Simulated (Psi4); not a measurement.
# CH3FGeO (SMILES C[O][Ge][F]) at BP86/pcseg-3 (density fitting with def2-universal-jkfit, sweep point 4)

What is the energy change on altering one bond length of CH3FGeO at BP86/pcseg-3 (density fitting with def2-universal-jkfit, sweep point 4)? The job is set up through a Python script.

The calculation is run with Psi4 1.11.

## (1) Starting point

CH3FGeO: 7 atoms, total charge 0, spin state singlet. As SMILES, `C[O][Ge][F]`. The shape is that of a PBE0-D4/def2-TZVP optimisation. This is one conformer, not always the lowest.

Bond lengths: C1–O2 1.413 Å, O2–Ge3 1.764 Å, Ge3–F4 1.768 Å, C1–H5 1.092 Å, C1–H6 1.093 Å, C1–H7 1.093 Å. Angles: C1–O2–Ge3 128.6°, O2–Ge3–F4 99.1°, O2–C1–H5 112.1°, O2–C1–H6 109.1°, O2–C1–H7 109.0°, H5–C1–H6 109.1°, H5–C1–H7 109.1°, H6–C1–H7 108.4°.

## (2) The energy at BP86/pcseg-3 (density fitting with def2-universal-jkfit, sweep point 4)

Input file run.py:

```python
import psi4

psi4.set_memory(1600000000)
psi4.set_num_threads(1)
psi4.set_output_file('ch3fgeo.out', False)

geom = psi4.geometry("""
0 1
C     -0.504800     0.491500     0.394900
O      0.412400     0.624200    -0.671900
Ge     1.441700    -0.610700    -1.398400
F      0.967400    -1.990600    -0.400200
H     -0.548500    -0.532200     0.773800
H     -0.208000     1.161100     1.206600
H     -1.498700     0.788500     0.049700
symmetry c1
""")

options = {'basis': 'pcseg-3', 'reference': 'rks', 'puream': True, 'scf_type': 'df', 'dft_radial_points': 99, 'dft_spherical_points': 590, 'df_basis_scf': 'def2-universal-jkfit'}
psi4.set_options(options)

e, wfn = psi4.energy("bp86", return_wfn=True)
print(f'bp86 energy: {e:.10f} Eh')
```

Launch:

```sh
$ python run.py
```

ch3fgeo.out:

```text
[...]
  Running in c1 symmetry.
[...]
  Nuclear repulsion =  275.689803420918736
[...]
  Multiplicity = 1
[...]
  Nalpha       = 29
  Nbeta        = 29
[...]
    Number of basis functions: 347
[...]
   @DF-RKS iter   1: -2290.87685880852951   -1.97152e+00   8.35730e-03 ADIIS/DIIS
[...]
   @DF-RKS iter  11: -2292.47675504802100   -1.30030e-08   1.82951e-07 DIIS
[...]
    Orbital Energies [Eh]
    ---------------------
    Doubly Occupied:
       1A   -397.105115     2A    -49.140672     3A    -43.747956
       4A    -43.746084     5A    -43.744837     6A    -24.245919
       7A    -18.787408     8A     -9.945179     9A     -5.989337
      10A     -4.209314    11A     -4.204833    12A     -4.200398
      13A     -1.128039    14A     -1.118582    15A     -1.115228
      16A     -1.111838    17A     -1.108459    18A     -1.033188
      19A     -0.925017    20A     -0.626428    21A     -0.490085
      22A     -0.415124    23A     -0.409450    24A     -0.408627
      25A     -0.352489    26A     -0.340596    27A     -0.286976
      28A     -0.268599    29A     -0.260198
[...]
  @DF-RKS Final Energy: -2292.47675504802100
   => Energetics <=
    Nuclear Repulsion Energy =            275.6898034209187358
    One-Electron Energy =               -3741.4403291477992752
    Two-Electron Energy =                1278.2485247034128406
    DFT Exchange-Correlation Energy =    -104.9747540245533060
    Empirical Dispersion Energy =           0.0000000000000000
    VV10 Nonlocal Energy =                  0.0000000000000000
    Total Energy =                      -2292.4767550480210048
[...]
 Multipole Moments:
 ------------------------------------------------------------------------------------
     Multipole            Electronic (a.u.)      Nuclear  (a.u.)        Total (a.u.)
 ------------------------------------------------------------------------------------
 L = 1.  Multiply by 2.5417464519 to convert [e a0] to [Debye]
 Dipole X            :          9.0431057           -9.0828499           -0.0397441
 Dipole Y            :         -4.6339157            4.9614130            0.3274973
 Dipole Z            :         -8.4976616            8.4307046           -0.0669571
 Magnitude           :                                                    0.3366264
[...]
```

The script printed:

```text
bp86 energy: -2292.4767550480 Eh
```

It took 48 s on 1 thread of AMD EPYC 9R45 (Zen 5), shared host; peak memory 1.3 GiB.

## (3) The distorted shape

Input file job.py:

```python
import psi4

psi4.set_memory('1600 MB')
psi4.set_num_threads(1)
psi4.core.set_output_file('ch3fgeo.out', False)

m = psi4.geometry("""
0 1
C     -0.688271     0.464956     0.608296
O      0.412400     0.624200    -0.671900
Ge     1.441700    -0.610700    -1.398400
F      0.967400    -1.990600    -0.400200
H     -0.731971    -0.558744     0.987196
H     -0.391471     1.134556     1.419996
H     -1.682171     0.761956     0.263096
units angstrom
symmetry c1
""")

psi4.set_options(dict(basis='pcseg-3', puream=True, scf_type='df', dft_radial_points=99, dft_spherical_points=590, df_basis_scf='def2-universal-jkfit'))

e_tot = psi4.energy("bp86")
print(f'bp86 energy: {e_tot:.10f} Eh')
```

Launch:

```sh
$ python job.py
```

ch3fgeo.out:

```text
[...]
  Running in c1 symmetry.
[...]
  Nuclear repulsion =  267.436416531268094
[...]
  Multiplicity = 1
[...]
  Nalpha       = 29
  Nbeta        = 29
[...]
    Number of basis functions: 347
[...]
   @DF-RKS iter   1: -2290.88963016167236   -2.22962e+00   8.31779e-03 DIIS/ADIIS
[...]
   @DF-RKS iter  10: -2292.45373905352972   -2.72231e-07   4.78348e-07 DIIS
[...]
    Orbital Energies [Eh]
    ---------------------
    Doubly Occupied:
       1A   -397.099809     2A    -49.135338     3A    -43.742667
       4A    -43.740717     5A    -43.739499     6A    -24.240035
       7A    -18.786848     8A     -9.967350     9A     -5.983933
      10A     -4.204056    11A     -4.199363    12A     -4.194930
      13A     -1.122450    14A     -1.112761    15A     -1.109863
      16A     -1.106412    17A     -1.102861    18A     -1.026864
      19A     -0.863858    20A     -0.639298    21A     -0.471045
      22A     -0.398284    23A     -0.392773    24A     -0.389299
      25A     -0.348003    26A     -0.339843    27A     -0.287040
      28A     -0.274598    29A     -0.257823
[...]
  @DF-RKS Final Energy: -2292.45373905352972
   => Energetics <=
    Nuclear Repulsion Energy =            267.4364165312680939
    One-Electron Energy =               -3725.3342383876679378
    Two-Electron Energy =                1270.3110636044280000
    DFT Exchange-Correlation Energy =    -104.8669808015580998
    Empirical Dispersion Energy =           0.0000000000000000
    VV10 Nonlocal Energy =                  0.0000000000000000
    Total Energy =                      -2292.4537390535297163
[...]
 Multipole Moments:
 ------------------------------------------------------------------------------------
     Multipole            Electronic (a.u.)      Nuclear  (a.u.)        Total (a.u.)
 ------------------------------------------------------------------------------------
 L = 1.  Multiply by 2.5417464519 to convert [e a0] to [Debye]
 Dipole X            :          9.5237245           -9.7656513           -0.2419268
 Dipole Y            :         -4.5572549            4.8626275            0.3053725
 Dipole Z            :         -9.0593084            9.2248742            0.1655658
 Magnitude           :                                                    0.4233119
[...]
```

The script printed:

```text
bp86 energy: -2292.4537390535 Eh
```

Run time: 43 s. Hardware: 1 thread of AMD EPYC 9R45 (Zen 5), shared host; peak memory 1.3 GiB.

## (4) Results

At BP86/pcseg-3 (density fitting with def2-universal-jkfit, sweep point 4):

| quantity | value |
| --- | --- |
| first shape: total energy | -2292.47676 Eh |
| first shape: dipole moment | 0.86 D |
| first shape: HOMO energy | -7.08 eV |
| first shape: LUMO energy | -2.88 eV |
| first shape: HOMO–LUMO gap | 4.20 eV |
| distorted shape: total energy | -2292.45374 Eh |
| distorted shape: dipole moment | 1.08 D |
| distorted shape: HOMO energy | -7.02 eV |
| distorted shape: LUMO energy | -2.70 eV |
| distorted shape: HOMO–LUMO gap | 4.31 eV |
| energy change with the C1–O2 bond stretched from 1.413 to 1.696 Å | 0.626 eV |

**Reading.** With the C1–O2 bond stretched from 1.413 to 1.696 Å the energy rises by 0.63 eV (60.4 kJ/mol). The first shape isn't relaxed at this level, so the change isn't measured from a minimum.
